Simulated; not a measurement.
Task: a rigid scan of one bond length of CH6BFSi, SMILES B[SiH](C)F, with the Python package of the program (0.2.0). Give the script and its output. Use (for the species named): PBE0, def2-SVP basis, multiplicity 1.

Input file `ch6bfsi.xyz`:
```text
10

B    -0.91610    1.41790   -0.15060
Si    0.11810   -0.04780   -0.71940
C     0.59200   -1.03770    0.76550
F    -0.69290   -1.00960   -1.77160
H    -1.38160    2.20990   -0.98630
H    -1.20690    1.64130    0.98070
H     1.35180    0.44860   -1.40190
H    -0.24370   -1.39370    1.29230
H     1.21420   -0.38090    1.51190
H     1.24840   -1.89910    0.48230
```

Script `ch6bfsi.py`:
```python
"""Stretching a bond of CH6BFSi, the rest held rigid."""

import dft as az
import numpy as np

system = az.Crystal.molecule_from_extxyz("ch6bfsi.xyz")

symbols = [site.symbol for site in system.cartesian_sites]
start = np.array([site.position_ang for site in system.cartesian_sites])
axis = (start[7] - start[2]) / np.linalg.norm(start[7] - start[2])
moving = [7]
lengths, energies = [0.924, 0.966, 1.008, 1.05, 1.092, 1.134, 1.176, 1.239], []
for length in lengths:
    xyz = start.copy()
    xyz[moving] += (length - np.linalg.norm(start[7] - start[2])) * axis
    point = az.Crystal.molecule()
    for symbol, place in zip(symbols, xyz):
        point = point.atom(symbol, place.tolist())
    base = (
        point.calculation()
        .basis(gaussian="def2-SVP")
        .functional("pbe0")
    )
    rep = base.run().report
    energies.append(rep["free_energy_ev"])
    print(f"r = {length:6.3f} A  E = {energies[-1]:.5f} eV  <S^2> = {abs(rep['mean_field']['state']['spin_squared']):.3f}")

# quartic fit about the minimum
fit = np.polynomial.Polynomial.fit(lengths, np.array(energies) - min(energies), 4).convert()
roots = [r.real for r in fit.deriv().roots() if abs(r.imag) < 1e-9 and fit.deriv(2)(r.real) > 0]
r_e = min(roots, key=lambda r: abs(r - lengths[int(np.argmin(energies))]))
print(f"minimum of the fit at {r_e:.4f} A, force constant {fit.deriv(2)(r_e):.2f} eV/A^2")
```

```console
$ python ch6bfsi.py
r =  0.924 A  E = -12390.78584 eV  <S^2> = 0.000
r =  0.966 A  E = -12391.13948 eV  <S^2> = 0.000
r =  1.008 A  E = -12391.36653 eV  <S^2> = 0.000
r =  1.050 A  E = -12391.49287 eV  <S^2> = 0.000
r =  1.092 A  E = -12391.53934 eV  <S^2> = 0.000
r =  1.134 A  E = -12391.52279 eV  <S^2> = 0.000
r =  1.176 A  E = -12391.45680 eV  <S^2> = 0.000
r =  1.239 A  E = -12391.28845 eV  <S^2> = 0.000
minimum of the fit at 1.1004 A, force constant 33.69 eV/A^2
```

What to keep in mind:
- Total energies depend on the basis set; only differences at equal settings carry meaning.
- The rest of the molecule is held rigid at a force-field or estimated start geometry, and the basis set is modest; single-reference methods fail as a bond breaks.
- The orbitals are restricted, so S² is zero by construction.
- The whole script took 13 s on 1 thread of AMD EPYC 7B13 (Zen 3), with other jobs on the host, peak memory 0.24 GiB.
